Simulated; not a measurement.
**BF2: a trial structure relaxed**

Where does BF2 go from the start given, LaI2 type (I4/mmm, No. 139)?

Computed with an electronic-structure code (DFT PBE, scalar-relativistic, plane waves, PAW, unless a step's input says otherwise).

2 further runs of the same task are left out: 2 set aside as unsound or not needed.

### 1 The starting structure

Symmetry: I4/mmm, No. 139, tetragonal system. Conventional cell: a = 2.977 Å, b = 2.977 Å, c = 10.605 Å, α = 90.00°, β = 90.00°, γ = 90.00°. B (site symmetry 4/mmm) is surrounded by 8 F at 2.55 Å. F (site symmetry 4mm) is surrounded by 4 B at 2.55 Å and 5 F at 2.86 to 2.98 Å.

Structure file:

```
B F
1.0
    -1.48867    1.48867    5.30257
     1.48867   -1.48867    5.30257
     1.48867    1.48867   -5.30257
B F
1 2
Direct
  0.00000 0.00000 0.00000
  0.36500 0.36500 0.00000
  0.63500 0.63500 0.00000
```

This is candidate A: LaI2 type (I4/mmm, No. 139).

### 2 Quick check of gap, pressure and forces (candidate A)

input.yaml reads:

```yaml
crystal:
  lattice:
    - [-1.4886681807, 1.4886681807, 5.3025738105]
    - [1.4886681807, -1.4886681807, 5.3025738105]
    - [1.4886681807, 1.4886681807, -5.3025738105]
  atoms:
    - { symbol: B, position: [0.0, 0.0, 0.0] }
    - { symbol: F, position: [0.365, 0.365, 0.0] }
    - { symbol: F, position: [0.635, 0.635, 0.0] }
basis:
  ecutwfc: 420
kpoints:
  mp_grid: { grid: [8, 8, 8] }
hamiltonian:
  xc: pbe
scf:
  occupations: { method: gaussian, width: 0.1 }
  lower_state_search: "off"
output:
  forces: true
  stress: true
  eigenvalues: true
```

Command:

```
dft run input.yaml --threads 1 --pin off --max-ram 2560MiB --backend cpu --events-out ev --progress --plain --runs-dir out
```

Standard output, shortened:

```text
Warning: RAYON_NUM_THREADS=1 ignored (pool sized by the plan → 1); use --threads N
[...]
Pseudopotentials: kind: paw
Pseudopotential: B, paw, valence charge 3, recommended cutoff 420 eV (normal), B.paw
Pseudopotential: F, paw, valence charge 7, recommended cutoff 420 eV (normal), F.paw
Functional definition: PBE
[...]
Crystal: 3 atoms, lattice volume = 47.005 Å³
Basis set: ecut = 420 eV, 885 PW (Γ), FFT grids on a1+a3, a2+a3, a3, exchange–correlation on 40×40×80 points (8 copies of the dense FFT grid, shifted against one another)
Bands: 13, of which v1, the nominal top of the filled ones, is band 9 counted from 1 (8 counted from 0)
Symmetry: 16 space group operations
Space group: I4/mmm (ITA 139), of the structure as read, at distance tolerance 3.6e-5 Å
k-points: 59 of 512
[...]
SCF iter   1: F=—  HF=-1764.735371 eV  |F-HF|=—  |Δ(HF+E_count)|=         —  Δρ=4.51e-3  dr2=6.85e-3  ethr=1.77e-3  ⟨swp⟩=4.9  Hψ=3649  notcnv=0
[...]
SCF iter   7: F=-1764.732775 eV  HF=-1764.732775 eV  |F-HF|=7.06e-10  |Δ(HF+E_count)|=   2.00e-8  Δρ=2.04e-6  dr2=1.05e-9  ethr=7.78e-11  ⟨swp⟩=1.8  Hψ=2407  notcnv=0
[...]
SCF converged after 7 iterations
Free energy (F): -1764.732775 eV
[...]
E sigma→0 (E₀):  -1764.722769 eV
Entropy (-TS):   -0.020014 eV (-6.671 meV/atom)
Fermi energy:    -1.842037 eV
[...]
--- Forces (eV/Å), atoms counted from 1 ---
  atom   1  B     -0.00000000    -0.00000000     0.00000000
  atom   2  F      0.00000000     0.00000000     1.90480461
  atom   3  F      0.00000000     0.00000000    -1.90480461
[...]
--- Stress (GPa, compression-positive) ---
      -15.413953       0.000000       0.000000
        0.000000     -15.413953       0.000000
        0.000000       0.000000     -18.422584
  P = ⅓ Tr σ = -16.4168 GPa (-164.168 kbar)
--- Band table (eV; the first three rows and the last of 59) ---
  k-point 0: bands = ["-22.1343", "-21.8773", "-7.0026", "-2.9500", "-2.9500", "-2.8577", "-2.8023", "-2.8023", "-2.6522", "1.3763", "3.5936", "3.5936", "9.2223"]
[...]
```

Run time: 3.1 s. Hardware: 1 thread of Arm Neoverse N1, shared host; peak memory 0.3 GiB.

Read-out: pressure -16.4 GPa, largest force 1.90 eV/Å, gap on this mesh none (metal). With stress or forces this large, a rough relaxation on a coarse mesh goes ahead of the careful one.

### 3 Rough relaxation on the coarse mesh (candidate A)

input.yaml, as its differences from that of step 2:

```diff
@@ -22 +22,6 @@
   eigenvalues: true
+relax:
+  adjacent_minimum: "off"
+  f_tol: 0.04
+  max_steps: 70
+  cell: { stress_tol: 0.4 }
```

Command:

```
dft run input.yaml --threads 1 --pin off --max-ram 2560MiB --backend cpu --events-out ev --progress --plain --runs-dir out
```

Standard output:

```text
Warning: RAYON_NUM_THREADS=1 ignored (pool sized by the plan → 1); use --threads N
basis.fft_grid_basis auto: the FFT boxes are laid along the combinations [[1, 0, 1], [0, 1, 1], [0, 0, 1]] of the cell's own vectors, 2.977, 2.977 and 5.705 Å long. The dense box has 20×20×40 points. Along the cell's own vectors, as sized, it would have 40×40×40, 4.00 times as many. Of the 16 symmetry operations that the crystal satisfies within crystal.symmetry.tolerance (time reversal apart; of a slab, those that keep its plane) the dense box along the cell's own vectors carries 16, and the one as laid loses 12 of those. basis.fft_grid_basis: typed keeps the cell's own vectors: state it where this run's energies or levels are differenced outside the engine with another run's, or held beside a run that keeps those vectors.
Engine: dft, aarch64-unknown-linux-gnu
Pseudopotentials: kind: paw
Pseudopotential: B, paw, valence charge 3, recommended cutoff 420 eV (normal), B.paw
Pseudopotential: F, paw, valence charge 7, recommended cutoff 420 eV (normal), F.paw
Functional definition: PBE
  parameter kappa = 0.804
  parameter beta = 0.06672455060314922
  exchange = pbe_x(kappa = kappa, mu = beta*pi^2/3)
  correlation = pbe_c(beta = beta)
Crystal: 3 atoms, lattice volume = 47.005 Å³
Basis set: ecut = 420 eV, 885 PW (Γ), FFT grids on a1+a3, a2+a3, a3, exchange–correlation on 40×40×80 points (8 copies of the dense FFT grid, shifted against one another)
Bands: 13, of which v1, the nominal top of the filled ones, is band 9 counted from 1 (8 counted from 0)
Symmetry: 16 space group operations
Space group: I4/mmm (ITA 139), of the structure as read, at distance tolerance 3.6e-5 Å
k-points: 59 of 512
Non-local potential: B, projectors of the file, l = 0: 2, l = 1: 2, l = 2: 1
Non-local potential: F, projectors of the file, l = 0: 2, l = 1: 2, l = 2: 1
PAW form: soft (Blöchl's): semilocal exchange-correlation on the pseudo side does not see the compensation charge
PAW one-centre angular grid: B, 110 points (default); XC on 64 Gauss nodes
PAW one-centre angular grid: F, 110 points (default); XC on 64 Gauss nodes
Initial density: superposition of atomic densities (neutral atoms: chi_scale 0, normalization atom), corrected by the library's trained network
Initial wavefunctions: pseudopotential atomic-orbital guess
Functional: x = pbe(κ = 0.804, μ = 0.2195149727645171), c = pbe(β = 0.06672455060314922)
SCF iter   1: F=—  HF=-1764.735371 eV  |F-HF|=—  |Δ(HF+E_count)|=         —  Δρ=4.51e-3  dr2=6.85e-3  ethr=1.77e-3  ⟨swp⟩=4.9  Hψ=3649  notcnv=0
preconditioner: auto → LDOS  [metal: Δε(μ)=0.017 eV  Ē_g=11.767 eV  σ=0.100 eV  W_gap=0.09  n_scr=10 (ndim 8)  ℏωp=22.3 eV  f_vac=0.116  D(μ)=3.98/eV (n_scr^D=50)  β→1.0]
SCF iter   2: F=—  HF=-1764.732957 eV  |F-HF|=—  |Δ(HF+E_count)|=   2.41e-3  Δρ=1.93e-3  dr2=1.27e-3  ethr=4.03e-5  ⟨swp⟩=2.4  Hψ=1758  notcnv=0
SCF iter   3: F=—  HF=-1764.732898 eV  |F-HF|=—  |Δ(HF+E_count)|=   5.92e-5  Δρ=9.72e-4  dr2=6.88e-4  ethr=7.47e-6  ⟨swp⟩=1.0  Hψ=767  notcnv=0
SCF iter   4: F=—  HF=-1764.732810 eV  |F-HF|=—  |Δ(HF+E_count)|=   8.80e-5  Δρ=4.73e-4  dr2=1.66e-4  ethr=4.04e-6  ⟨swp⟩=1.0  Hψ=767  notcnv=0
SCF iter   5: F=—  HF=-1764.732787 eV  |F-HF|=—  |Δ(HF+E_count)|=   2.34e-5  Δρ=5.84e-5  dr2=7.37e-7  ethr=9.75e-7  ⟨swp⟩=1.0  Hψ=767  notcnv=0
SCF iter   6: F=—  HF=-1764.732775 eV  |F-HF|=—  |Δ(HF+E_count)|=   1.14e-5  Δρ=6.66e-6  dr2=1.32e-8  ethr=5.88e-10  ⟨swp⟩=5.4  Hψ=3508  notcnv=0
SCF iter   7: F=-1764.732775 eV  HF=-1764.732775 eV  |F-HF|=7.06e-10  |Δ(HF+E_count)|=   2.00e-8  Δρ=2.04e-6  dr2=1.05e-9  ethr=7.78e-11  ⟨swp⟩=1.8  Hψ=2407  notcnv=0
SCF 1 converged in 7 iterations: F = -1764.732775 eV  dr2 = 1.05e-9
relax step   1: F+E_penalty+E_count = -1764.73277548 eV  Δ(F+E_penalty+E_count) = +0.000e0 eV  max|allowed force component| = 1.905e0 eV/Å  Δτ_max = 0.0000 Å  P = -16.417 GPa  Ω = 47.005 Å³  (7 SCF iters, dr2 threshold 1.00e-7 eV, accepted)
Crystal: 3 atoms, lattice volume = 42.262 Å³
Basis set: ecut = 420 eV, 837 PW (Γ), FFT grids on a1+a3, a2+a3, a3, exchange–correlation on 40×40×80 points (8 copies of the dense FFT grid, shifted against one another)
Initial density: handed on by an earlier stage of this run
Initial wavefunctions: those handed on with the density
iter 1 solved again at ethr=3.75e-4 eV; its pass at ethr=3.10e-3 eV (dr2=6.38e-2 eV) is discarded
SCF iter   1: F=—  HF=-1765.874596 eV  |F-HF|=—  |Δ(HF+E_count)|=         —  Δρ=2.23e-2  dr2=6.37e-2  ethr=3.75e-4  ⟨swp⟩=1.0  Hψ=5041  notcnv=0
preconditioner: auto → LDOS  [metal: Δε(μ)=0.004 eV  Ē_g=12.741 eV  σ=0.100 eV  W_gap=0.02  n_scr=10 (ndim 8)  ℏωp=23.6 eV  f_vac=0.155  D(μ)=2.91/eV (n_scr^D=32)  β→1.0]
SCF iter   2: F=—  HF=-1765.862862 eV  |F-HF|=—  |Δ(HF+E_count)|=   1.17e-2  Δρ=5.36e-3  dr2=5.96e-3  ethr=3.75e-4  ⟨swp⟩=2.6  Hψ=1486  notcnv=0
SCF iter   3: F=—  HF=-1765.861335 eV  |F-HF|=—  |Δ(HF+E_count)|=   1.53e-3  Δρ=2.75e-3  dr2=3.76e-3  ethr=3.51e-5  ⟨swp⟩=2.2  Hψ=1317  notcnv=0
SCF iter   4: F=—  HF=-1765.860968 eV  |F-HF|=—  |Δ(HF+E_count)|=   3.67e-4  Δρ=1.74e-3  dr2=1.55e-3  ethr=2.21e-5  ⟨swp⟩=1.0  Hψ=767  notcnv=0
SCF iter   5: F=—  HF=-1765.860702 eV  |F-HF|=—  |Δ(HF+E_count)|=   2.66e-4  Δρ=5.13e-4  dr2=1.10e-4  ethr=9.13e-6  ⟨swp⟩=1.0  Hψ=767  notcnv=0
SCF iter   6: F=—  HF=-1765.860668 eV  |F-HF|=—  |Δ(HF+E_count)|=   3.42e-5  Δρ=6.34e-5  dr2=1.55e-6  ethr=6.50e-7  ⟨swp⟩=1.1  Hψ=982  notcnv=0
SCF iter   7: F=-1765.860668 eV  HF=-1765.860668 eV  |F-HF|=3.09e-9  |Δ(HF+E_count)|=   1.14e-8  Δρ=7.32e-6  dr2=1.20e-8  ethr=1.76e-9  ⟨swp⟩=5.3  Hψ=3535  notcnv=0
SCF 2 converged in 7 iterations: F = -1765.860668 eV  dr2 = 1.20e-8
relax step   2: F+E_penalty+E_count = -1765.86066754 eV  Δ(F+E_penalty+E_count) = -1.128e0 eV  max|allowed force component| = 9.231e-1 eV/Å  Δτ_max = 0.1998 Å  P = -15.925 GPa  Ω = 42.262 Å³  energy of the carried Pulay correction = +1.716e-2 eV  (7 SCF iters, dr2 threshold 3.00e-7 eV, accepted)
Crystal: 3 atoms, lattice volume = 37.622 Å³
Basis set: ecut = 420 eV, 749 PW (Γ), FFT grids on a1+a3, a2+a3, a3, exchange–correlation on 40×40×80 points (8 copies of the dense FFT grid, shifted against one another)
iter 1 solved again at ethr=9.43e-5 eV; its pass at ethr=3.10e-3 eV (dr2=1.60e-2 eV) is discarded
SCF iter   1: F=—  HF=-1766.469031 eV  |F-HF|=—  |Δ(HF+E_count)|=         —  Δρ=1.41e-2  dr2=1.61e-2  ethr=9.43e-5  ⟨swp⟩=1.2  Hψ=5203  notcnv=0
preconditioner: auto → LDOS  [metal: Δε(μ)=0.014 eV  Ē_g=13.639 eV  σ=0.100 eV  W_gap=0.08  n_scr=10 (ndim 8)  ℏωp=25.0 eV  f_vac=0.170  D(μ)=2.71/eV (n_scr^D=32)  β→1.0]
SCF iter   2: F=—  HF=-1766.466938 eV  |F-HF|=—  |Δ(HF+E_count)|=   2.09e-3  Δρ=4.02e-3  dr2=2.19e-3  ethr=9.43e-5  ⟨swp⟩=2.0  Hψ=1531  notcnv=0
SCF iter   3: F=—  HF=-1766.466500 eV  |F-HF|=—  |Δ(HF+E_count)|=   4.38e-4  Δρ=4.21e-4  dr2=6.65e-5  ethr=1.29e-5  ⟨swp⟩=2.3  Hψ=1244  notcnv=0
SCF iter   4: F=—  HF=-1766.466405 eV  |F-HF|=—  |Δ(HF+E_count)|=   9.44e-5  Δρ=3.03e-4  dr2=4.08e-5  ethr=3.91e-7  ⟨swp⟩=2.5  Hψ=1286  notcnv=0
SCF iter   5: F=—  HF=-1766.466401 eV  |F-HF|=—  |Δ(HF+E_count)|=   4.00e-6  Δρ=1.80e-4  dr2=1.30e-5  ethr=2.40e-7  ⟨swp⟩=1.0  Hψ=767  notcnv=0
SCF iter   6: F=—  HF=-1766.466399 eV  |F-HF|=—  |Δ(HF+E_count)|=   2.40e-6  Δρ=3.43e-5  dr2=4.29e-7  ethr=7.62e-8  ⟨swp⟩=1.1  Hψ=778  notcnv=0
SCF iter   7: F=-1766.466399 eV  HF=-1766.466399 eV  |F-HF|=3.56e-9  |Δ(HF+E_count)|=   2.28e-8  Δρ=6.28e-6  dr2=1.22e-8  ethr=1.76e-9  ⟨swp⟩=5.3  Hψ=3431  notcnv=0
SCF 3 converged in 7 iterations: F = -1766.466399 eV  dr2 = 1.22e-8
relax step   3: F+E_penalty+E_count = -1766.46639880 eV  Δ(F+E_penalty+E_count) = -6.057e-1 eV  max|allowed force component| = 7.722e-2 eV/Å  Δτ_max = 0.0810 Å  P = -11.341 GPa  Ω = 37.622 Å³  energy of the carried Pulay correction = +3.582e-2 eV  (7 SCF iters, dr2 threshold 3.00e-7 eV, accepted)
[... from here on, the SCF cycles and remarks between the steps are left out ...]
relax step   4: F+E_penalty+E_count = -1766.81122190 eV  Δ(F+E_penalty+E_count) = -3.448e-1 eV  max|allowed force component| = 2.214e-1 eV/Å  Δτ_max = 0.0097 Å  P = -6.234 GPa  Ω = 33.935 Å³  energy of the carried Pulay correction = +5.217e-2 eV  (7 SCF iters, dr2 threshold 3.00e-7 eV, accepted)
relax step   5: F+E_penalty+E_count = -1766.85961158 eV  Δ(F+E_penalty+E_count) = -4.839e-2 eV  max|allowed force component| = 5.122e-1 eV/Å  Δτ_max = 0.0700 Å  P = +7.090 GPa  Ω = 31.406 Å³  energy of the carried Pulay correction = +6.428e-2 eV  (7 SCF iters, dr2 threshold 3.00e-7 eV, accepted)
relax step   6: F+E_penalty+E_count = -1766.89206424 eV  Δ(F+E_penalty+E_count) = -3.245e-2 eV  max|allowed force component| = 9.347e-2 eV/Å  Δτ_max = 0.0293 Å  P = -0.418 GPa  Ω = 32.867 Å³  energy of the carried Pulay correction = +5.719e-2 eV  (6 SCF iters, dr2 threshold 3.00e-7 eV, accepted)
relax step   7: F+E_penalty+E_count = -1766.89453271 eV  Δ(F+E_penalty+E_count) = -2.468e-3 eV  max|allowed force component| = 3.635e-2 eV/Å  Δτ_max = 0.0249 Å  P = +0.258 GPa  Ω = 33.345 Å³  energy of the carried Pulay correction = +5.493e-2 eV  (5 SCF iters, dr2 threshold 3.00e-7 eV, accepted)
relax step   8: F+E_penalty+E_count = -1766.89079930 eV  Δ(F+E_penalty+E_count) = +3.733e-3 eV  max|allowed force component| = 1.273e-1 eV/Å  Δτ_max = 0.0598 Å  P = +0.767 GPa  Ω = 34.902 Å³  energy of the carried Pulay correction = +4.774e-2 eV  (6 SCF iters, dr2 threshold 3.00e-7 eV, accepted)
relax step   9: F+E_penalty+E_count = -1766.89162955 eV  Δ(F+E_penalty+E_count) = -8.303e-4 eV  max|allowed force component| = 2.067e-2 eV/Å  Δτ_max = 0.0092 Å  P = -0.042 GPa  Ω = 34.955 Å³  energy of the carried Pulay correction = +4.750e-2 eV  (5 SCF iters, dr2 threshold 3.00e-7 eV, accepted)
relax step  10: F+E_penalty+E_count = -1766.88578141 eV  Δ(F+E_penalty+E_count) = +5.848e-3 eV  max|allowed force component| = 2.407e-2 eV/Å  Δτ_max = 0.0000 Å  P = -0.478 GPa  Ω = 34.955 Å³  stress off target by 6.20e-1 GPa  SCF on the basis re-selected at this cell (its energy is not comparable with the rows above)  (6 SCF iters)
relax step  11: F+E_penalty+E_count = -1766.88645037 eV  Δ(F+E_penalty+E_count) = -6.690e-4 eV  max|allowed force component| = 8.341e-4 eV/Å  Δτ_max = 0.0028 Å  P = +0.022 GPa  Ω = 34.869 Å³  energy of the carried Pulay correction = +3.528e-4 eV  (5 SCF iters, dr2 threshold 3.00e-7 eV, accepted)
iter 1 solved again at ethr=3.25e-8 eV; its pass at ethr=3.10e-3 eV (dr2=5.53e-6 eV) is discarded
SCF iter   1: F=—  HF=-1766.886280 eV  |F-HF|=—  |Δ(HF+E_count)|=         —  Δρ=3.36e-5  dr2=5.19e-8  ethr=3.25e-8  ⟨swp⟩=4.1  Hψ=6798  notcnv=0
preconditioner: auto → LDOS  [insulator: Δε(μ)=0.138 eV  Ē_g=14.937 eV  σ=0.100 eV  W_gap=0.62  n_scr=4 (ndim 8)  ℏωp=25.9 eV  f_vac=0.239  D(μ)=2.02/eV (n_scr^D=20)  ε∞_Penn≈4.0  β→1.0]
SCF iter   2: F=—  HF=-1766.886153 eV  |F-HF|=—  |Δ(HF+E_count)|=   1.27e-4  Δρ=9.47e-6  dr2=1.21e-8  ethr=3.05e-10  ⟨swp⟩=2.8  Hψ=1392  notcnv=0
SCF iter   3: F=-1766.886153 eV  HF=-1766.886153 eV  |F-HF|=1.64e-9  |Δ(HF+E_count)|=   6.86e-9  Δρ=2.27e-6  dr2=6.35e-10  ethr=1.13e-11  ⟨swp⟩=4.1  Hψ=3824  notcnv=0
SCF 12 converged in 3 iterations: F = -1766.886153 eV  dr2 = 6.35e-10
relax step  12: F+E_penalty+E_count = -1766.88615304 eV  Δ(F+E_penalty+E_count) = +2.973e-4 eV  max|allowed force component| = 7.387e-4 eV/Å  Δτ_max = 0.0000 Å  P = -0.001 GPa  Ω = 34.869 Å³  stress off target by 4.87e-2 GPa  SCF on the basis re-selected at this cell (its energy is not comparable with the rows above)  (3 SCF iters)
basis re-selected at this cell: Δ(F+E_penalty+E_count) = +2.973e-4 eV, ΔP = -0.023 GPa vs the last step (what re-selecting the basis moved, of the pressure what is left beyond the Pulay correction that the steps carried, after the strain that the cell walked since its last selection, with what the two solves' SCF thresholds leave and, on support functions, any second-order correction that the steps lacked; it is no measure of the basis error at this ecutwfc). This SCF's stress stands 4.87e-2 GPa from its target on what of the cell is left free (relax.cell.stress_tol is 4.00e-1 GPa) and its largest allowed force component is 7.39e-4 eV/Å (relax.f_tol is 4.00e-2 eV/Å): within both
SCF converged after 3 iterations
Free energy (F): -1766.886153 eV
Harris-Foulkes:  -1766.886153 eV  (|F-HF|=1.64e-9)
Internal energy: -1766.876045 eV  (E = F + TS)
E sigma→0 (E₀):  -1766.881099 eV
Entropy (-TS):   -0.010108 eV (-3.369 meV/atom)
Fermi energy:    2.968340 eV
--- Per-component energies (eV) ---
  E_band       = -117.464504
  E_kinetic    = 443.611353
  E_local      = -1504.776688  (includes V_loc(G=0)·N_el)
  E_nonlocal   = 161.696593
  E_hartree    = 575.250534
  E_xc         = -186.724005
  E_vxc        = -236.256055  (∫ρ·V_xc dr)
  E_paw        = -477.371442  (= ΣΔE_a)
  E_vpaw       = -132.244490  (= ΣTr[D̂ρ^β])
  E_aug_tail   = 0.004019  (compensation charges beyond the density's cutoff)
  E_ewald      = -778.566410
  E_smearing   = -0.010108  (= −TS)
  E_closure    = 0.000000  (closes the sum)
  Σ components = -1766.886153   (vs F -1766.886153, Δ=0.00e0)
--- Forces (eV/Å), atoms counted from 1 ---
  atom   1  B      0.00000000     0.00000000    -0.00000000
  atom   2  F      0.00000000    -0.00000000    -0.00073869
  atom   3  F     -0.00000000    -0.00000000     0.00073869
  max |Σ_I F_I| component: 1.49e-19 eV/Å
--- Stress (GPa, compression-positive) ---
       -0.025141      -0.000000      -0.000000
       -0.000000      -0.025141       0.000000
       -0.000000       0.000000       0.048712
  P = ⅓ Tr σ = -0.0005 GPa (-0.005 kbar)
--- Band table (eV; the first three rows and the last of 59) ---
  k-point 0: bands = ["-22.2124", "-21.1059", "-6.0902", "-1.8502", "-1.8502", "-1.1565", "-0.9721", "-0.9721", "0.9378", "4.9016", "9.4967", "9.4967", "10.5272"]
  k-point 1: bands = ["-21.9989", "-20.9383", "-5.9845", "-2.7453", "-2.4180", "-1.8573", "-1.3060", "-0.9699", "2.1447", "5.9298", "8.3481", "8.7312", "11.0656"]
  k-point 2: bands = ["-21.4748", "-20.5393", "-5.8549", "-3.6730", "-3.2636", "-2.8874", "-2.0632", "-0.6981", "3.1850", "6.8726", "6.9176", "7.1733", "12.3776"]
  k-point 58: bands = ["-22.2004", "-21.1223", "-5.9934", "-1.8560", "-1.8560", "-1.4631", "-0.9656", "-0.9656", "1.2313", "4.6668", "9.4943", "9.4943", "11.0472"]
--- Relaxed structure (10 steps of the walk, 10 accepted, 2 SCFs on fresh bases) ---
  F+E_penalty+E_count = -1766.88615304 eV   max|allowed force component| = 7.387e-4 eV/Å   (the final SCF, on the basis selected at the relaxed cell)
  cell:  # Å, volume = 34.8691 Å³
    - [-1.2496654521670538, 1.2496654521670538, 5.58204409852776]
    - [1.2496654521670538, -1.2496654521670538, 5.58204409852776]
    - [1.2496654521670538, 1.2496654521670538, -5.58204409852776]
  atoms:
    - { symbol: B, position: [4.361965938231127e-19, 4.361965938231127e-19, -9.896673228669652e-37] }
    - { symbol: F, position: [0.40179625439682887, 0.40179625439682887, 2.0599722228170272e-35] }
    - { symbol: F, position: [0.598203745603171, 0.598203745603171, -7.22663290135306e-36] }
```

Wall time 42 s (1 thread of Arm Neoverse N1, shared host); peak memory 0.32 GiB.

The steps of the relaxation:

| step | energy from step 1 (eV/cell) | largest force component (eV/Å) | pressure (GPa) | volume (Å³) |
| --- | --- | --- | --- | --- |
| 1 | 0.0000 | 1.9048 | -16.42 | 47.00 |
| 2 | -1.1279 | 0.9231 | -15.93 | 42.26 |
| 3 | -1.7336 | 0.0772 | -11.34 | 37.62 |
| 4 | -2.0784 | 0.2214 | -6.23 | 33.93 |
| 5 | -2.1268 | 0.5122 | 7.09 | 31.41 |
| 6 | -2.1593 | 0.0935 | -0.42 | 32.87 |
| 7 | -2.1618 | 0.0364 | 0.26 | 33.34 |
| 8 | -2.1580 | 0.1273 | 0.77 | 34.90 |
| 9 | -2.1589 | 0.0207 | -0.04 | 34.95 |
| 10 | -2.1530 | 0.0241 | -0.48 | 34.95 |
| 11 | -2.1537 | 0.0008 | 0.02 | 34.87 |
| 12 | -2.1534 | 0.0007 | 0.00 | 34.87 |

Step 1 is the start. Steps 10, 12 each repeat the geometry before them on a plane-wave basis chosen anew, so the energy can jump there without any move. The walk judges its steps with a correction for the finite basis (Pulay term) that this column leaves out, so accepted steps can climb here and lower ones be refused.

Lengths and angles in the start's conventional setting:

|  | before | after | change |
| --- | --- | --- | --- |
| a (Å) | 2.977 | 2.499 | -16.1 % |
| b (Å) | 2.977 | 2.499 | -16.1 % |
| c (Å) | 10.605 | 11.164 | +5.3 % |
| volume (Å³/atom) | 15.67 | 11.62 | -25.8 % |
| shortest distance (Å) | 2.546 | 2.080 | -18.3 % |
| space group (0.01 Å) | I4/mmm | I4/mmm | same |

Forces and stress were held to the start's 16 operations: a distortion of lower symmetry was not tested.

(Part 1 of 2 ends here.)
